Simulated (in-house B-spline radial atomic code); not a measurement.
# Ds²⁺: a test of the first knot

Aim: see how the result and the number of iterations for Ds²⁺ depend on the first knot.

Program: in-house B-spline radial atomic code version 1. Level of theory: non-relativistic PW91, spin-polarised, spherical fractional occupations, point nucleus, basis-set limit. These are calculated values, not measurements, unless marked.

## (1) What is computed

| Item | Value |
| --- | --- |
| element | darmstadtium (Z = 110) |
| charge | +2 |
| electrons | 108 |
| configuration | [Rn] 5f14 6d6 7s2 |
| Hamiltonian | non-relativistic |
| nucleus | point |

The outer shells:

[Rn] 5f14 6d6 7s2
```
[Rn] core
5f [↑↓][↑↓][↑↓][↑↓][↑↓][↑↓][↑↓]
6d [↑↓][↑ ][↑ ][↑ ][↑ ]
7s [↑↓]
```

Where spins are not typed, each open shell is filled with up spins first.

A run counts as converged when the orbital gradient is under the tolerance times 110 hartree (or under the basis's noise floor) and the energy moved by less than 1e-8 hartree times the root of its size. Energy differences under 1e-04 hartree are noise.

Input settings:

```ini
Z = 110
electrons = 108.0
configuration = [Rn] 5f14 6d6 7s2
hamiltonian = nr
method = pw91,pw91
spin_polarised = True
knot_spacing = 0.22
spline_order = 8
gauss_points = 12
box_radius = 22.22
max_iterations = 70
damping = 0.5
damped_steps = 3
diis_vectors = 10
tolerance = 1e-08
start = Thomas-Fermi
```

From the earlier run of the reference: total energy -39231.324618 hartree. Levels, eight at most:

```tsv
orbital	occupation	energy (eV)	<r> (bohr)
6s up	1	-95.212	1.207
6s down	1	-93.101	1.202
6p up	3	-70.738	1.310
6p down	3	-68.402	1.305
6d up	5	-32.574	1.654
6d down	1	-30.077	1.671
7s up	1	-20.881	2.832
7s down	1	-19.854	2.909
```

## (2) First knot 9.09e-07

Settings: those of step 1 with these lines changed.

```diff
@@ -10,2 +10,3 @@
 box_radius = 22.22
+first_knot = 9.09e-07
 max_iterations = 70
```

Launch:

```
python run_scf.py task.json out
```

task.json lists these runs, among others, and the program works through them in turn.

From the run's result record (rounded, not every field):

```text
{
  "status": "converged",
  "scf [iteration, energy, orbital gradient]": [
    [1, -39219.9907326, 1.52],
    [2, -39220.4527664, 0.597],
    [3, -39231.2731408, 0.0448],
    [4, -39231.3188876, 0.0173],
    [5, -39231.3237756, 0.00473],
    [6, -39231.3245616, 0.00136],
    [7, -39231.3246057, 0.000374],
    [8, -39231.3246102, 4.83e-05],
    [9, -39231.3246102, 3.46e-06]
  ],
  "energy [hartree]": {"total": -39231.3246102, "kinetic": 39224.7038771, "nuclear": -92920.2114685, "coulomb": 15049.3967728, "xc": -585.213791732},
  "orbitals [hartree, bohr; first row names the columns]": [
    ["name", "occ", "eps", "<r>"],
    ["1s up", 1.0, -5351.5529, 0.01373],
    ["1s down", 1.0, -5351.5528, 0.01373],
    ["2s up", 1.0, -963.33244, 0.057089],
    ["2s down", 1.0, -963.32536, 0.057089],
    ["2p up", 3.0, -937.58616, 0.048041],
    ["2p down", 3.0, -937.58059, 0.04804],
    ["3s up", 1.0, -258.43931, 0.14023],
    ["3s down", 1.0, -258.43644, 0.14022],
    ["3p up", 3.0, -245.32826, 0.1324],
    ["3p down", 3.0, -245.32561, 0.1324],
    ["3d up", 5.0, -220.80207, 0.11392],
    ["3d down", 5.0, -220.79776, 0.11392],
    ["4s up", 1.0, -72.604289, 0.29015],
    ["4s down", 1.0, -72.600228, 0.29015],
    ["4p up", 3.0, -66.170523, 0.28713],
    ["4p down", 3.0, -66.166107, 0.28712],
    ["4d up", 5.0, -54.072313, 0.27837],
    ["4d down", 5.0, -54.06689, 0.27837],
    ["5s up", 1.0, -17.981587, 0.56991],
    ["5s down", 1.0, -17.971876, 0.56993],
    ["5p up", 3.0, -15.193149, 0.58416],
    ["5p down", 3.0, -15.18344, 0.58413],
    ["4f up", 7.0, -37.029795, 0.25699],
    ["4f down", 7.0, -37.024631, 0.25698],
    ["5d up", 5.0, -10.136889, 0.61895],
    ["5d down", 5.0, -10.126271, 0.61868],
    ["6s up", 1.0, -3.4989773, 1.2074],
    ["6s down", 1.0, -3.4213688, 1.2016],
    ["6p up", 3.0, -2.5995679, 1.3097],
    ["6p down", 3.0, -2.5137164, 1.3046],
    ["5f up", 7.0, -3.7280493, 0.71812],
    ["5f down", 7.0, -3.7104508, 0.71564],
    ["6d up", 5.0, -1.1970678, 1.6541],
    ["6d down", 1.0, -1.1052995, 1.6708],
    ["7s up", 1.0, -0.76736365, 2.8317],
    ["7s down", 1.0, -0.72963185, 2.9086]
  ],
  "sum_r [bohr^k]": {"-1": 844.7292, "1": 58.13147, "2": 70.46662},
  "energy_minus_base [hartree]": 7.81536073e-06
}
```

Run time: 0.34 s. Hardware: 1 thread, shared host.

energy_minus_base is the energy less that of the reference run.

## (3) First knot 9.09e-06

Settings: those of step 2 with these lines changed.

```diff
@@ -10,3 +10,3 @@
 box_radius = 22.22
-first_knot = 9.09e-07
+first_knot = 9.09e-06
 max_iterations = 70
```

Main fields:

```text
{
  "status": "converged",
  "scf [iteration, energy, orbital gradient]": [
    [1, -39219.9910888, 1.49],
    [2, -39220.4528366, 0.617],
    [3, -39231.2731827, 0.0388],
    [4, -39231.3189094, 0.0167],
    [5, -39231.3238007, 0.00469],
    [6, -39231.3245851, 0.00126],
    [7, -39231.3246292, 0.00036],
    [8, -39231.3246337, 5.03e-05],
    [9, -39231.3246338, 3.87e-06]
  ],
  "energy [hartree]": {"total": -39231.3246338, "kinetic": 39224.7041695, "nuclear": -92920.2115128, "coulomb": 15049.3965381, "xc": -585.21382853},
  "orbitals [hartree, bohr; first row names the columns]": [
    ["name", "occ", "eps", "<r>"],
    ["1s up", 1.0, -5351.5529, 0.01373],
    ["1s down", 1.0, -5351.5528, 0.01373],
    ["2s up", 1.0, -963.33244, 0.057089],
    ["2s down", 1.0, -963.32536, 0.057089],
    ["2p up", 3.0, -937.58616, 0.048041],
    ["2p down", 3.0, -937.58059, 0.04804],
    ["3s up", 1.0, -258.43931, 0.14023],
    ["3s down", 1.0, -258.43644, 0.14022],
    ["3p up", 3.0, -245.32826, 0.1324],
    ["3p down", 3.0, -245.32561, 0.1324],
    ["3d up", 5.0, -220.80207, 0.11392],
    ["3d down", 5.0, -220.79776, 0.11392],
    ["4s up", 1.0, -72.604288, 0.29015],
    ["4s down", 1.0, -72.600228, 0.29015],
    ["4p up", 3.0, -66.170522, 0.28713],
    ["4p down", 3.0, -66.166107, 0.28712],
    ["4d up", 5.0, -54.072313, 0.27837],
    ["4d down", 5.0, -54.06689, 0.27837],
    ["5s up", 1.0, -17.981595, 0.56991],
    ["5s down", 1.0, -17.971883, 0.56993],
    ["5p up", 3.0, -15.193156, 0.58416],
    ["5p down", 3.0, -15.183446, 0.58413],
    ["4f up", 7.0, -37.029796, 0.25699],
    ["4f down", 7.0, -37.024632, 0.25698],
    ["5d up", 5.0, -10.136895, 0.61895],
    ["5d down", 5.0, -10.126277, 0.61868],
    ["6s up", 1.0, -3.4989822, 1.2074],
    ["6s down", 1.0, -3.4213735, 1.2016],
    ["6p up", 3.0, -2.599573, 1.3097],
    ["6p down", 3.0, -2.5137212, 1.3046],
    ["5f up", 7.0, -3.7280541, 0.71812],
    ["5f down", 7.0, -3.7104557, 0.71564],
    ["6d up", 5.0, -1.1970726, 1.6541],
    ["6d down", 1.0, -1.1053042, 1.6708],
    ["7s up", 1.0, -0.76736906, 2.8318],
    ["7s down", 1.0, -0.72963629, 2.9086]
  ],
  "sum_r [bohr^k]": {"-1": 844.7292, "1": 58.13152, "2": 70.46706},
  "energy_minus_base [hartree]": -1.57055038e-05
}
```

It took 0.29 s on 1 thread, shared host.

## (4) First knot 9.09e-05

Settings: those of step 3 with these lines changed.

```diff
@@ -10,3 +10,3 @@
 box_radius = 22.22
-first_knot = 9.09e-06
+first_knot = 9.09e-05
 max_iterations = 70
```

Main fields:

```text
{
  "status": "converged",
  "scf [iteration, energy, orbital gradient]": [
    [1, -39219.9892551, 1.52],
    [2, -39220.4526011, 0.603],
    [3, -39231.2731047, 0.0447],
    [4, -39231.3188859, 0.017],
    [5, -39231.3237775, 0.00479],
    [6, -39231.324564, 0.00135],
    [7, -39231.3246081, 0.000375],
    [8, -39231.3246126, 4.85e-05],
    [9, -39231.3246127, 3.5e-06]
  ],
  "energy [hartree]": {"total": -39231.3246127, "kinetic": 39224.7037492, "nuclear": -92920.2111195, "coulomb": 15049.3965504, "xc": -585.213792835},
  "orbitals [hartree, bohr; first row names the columns]": [
    ["name", "occ", "eps", "<r>"],
    ["1s up", 1.0, -5351.5529, 0.01373],
    ["1s down", 1.0, -5351.5528, 0.01373],
    ["2s up", 1.0, -963.33244, 0.057089],
    ["2s down", 1.0, -963.32536, 0.057089],
    ["2p up", 3.0, -937.58617, 0.048041],
    ["2p down", 3.0, -937.58059, 0.04804],
    ["3s up", 1.0, -258.43931, 0.14023],
    ["3s down", 1.0, -258.43644, 0.14022],
    ["3p up", 3.0, -245.32827, 0.1324],
    ["3p down", 3.0, -245.32561, 0.1324],
    ["3d up", 5.0, -220.80207, 0.11392],
    ["3d down", 5.0, -220.79776, 0.11392],
    ["4s up", 1.0, -72.604292, 0.29015],
    ["4s down", 1.0, -72.600231, 0.29015],
    ["4p up", 3.0, -66.170525, 0.28713],
    ["4p down", 3.0, -66.16611, 0.28712],
    ["4d up", 5.0, -54.072316, 0.27837],
    ["4d down", 5.0, -54.066893, 0.27837],
    ["5s up", 1.0, -17.981589, 0.56992],
    ["5s down", 1.0, -17.971877, 0.56993],
    ["5p up", 3.0, -15.19315, 0.58416],
    ["5p down", 3.0, -15.183441, 0.58413],
    ["4f up", 7.0, -37.029798, 0.25699],
    ["4f down", 7.0, -37.024634, 0.25698],
    ["5d up", 5.0, -10.13689, 0.61895],
    ["5d down", 5.0, -10.126272, 0.61868],
    ["6s up", 1.0, -3.4989781, 1.2074],
    ["6s down", 1.0, -3.4213698, 1.2016],
    ["6p up", 3.0, -2.5995689, 1.3097],
    ["6p down", 3.0, -2.5137174, 1.3046],
    ["5f up", 7.0, -3.7280506, 0.71812],
    ["5f down", 7.0, -3.7104521, 0.71564],
    ["6d up", 5.0, -1.1970688, 1.6541],
    ["6d down", 1.0, -1.1053005, 1.6708],
    ["7s up", 1.0, -0.76736431, 2.8317],
    ["7s down", 1.0, -0.72963279, 2.9086]
  ],
  "sum_r [bohr^k]": {"-1": 844.7292, "1": 58.13148, "2": 70.46678},
  "energy_minus_base [hartree]": 5.3951444e-06
}
```

Wall time 0.25 s (1 thread, shared host).

(Continued in part 2 of 2.)
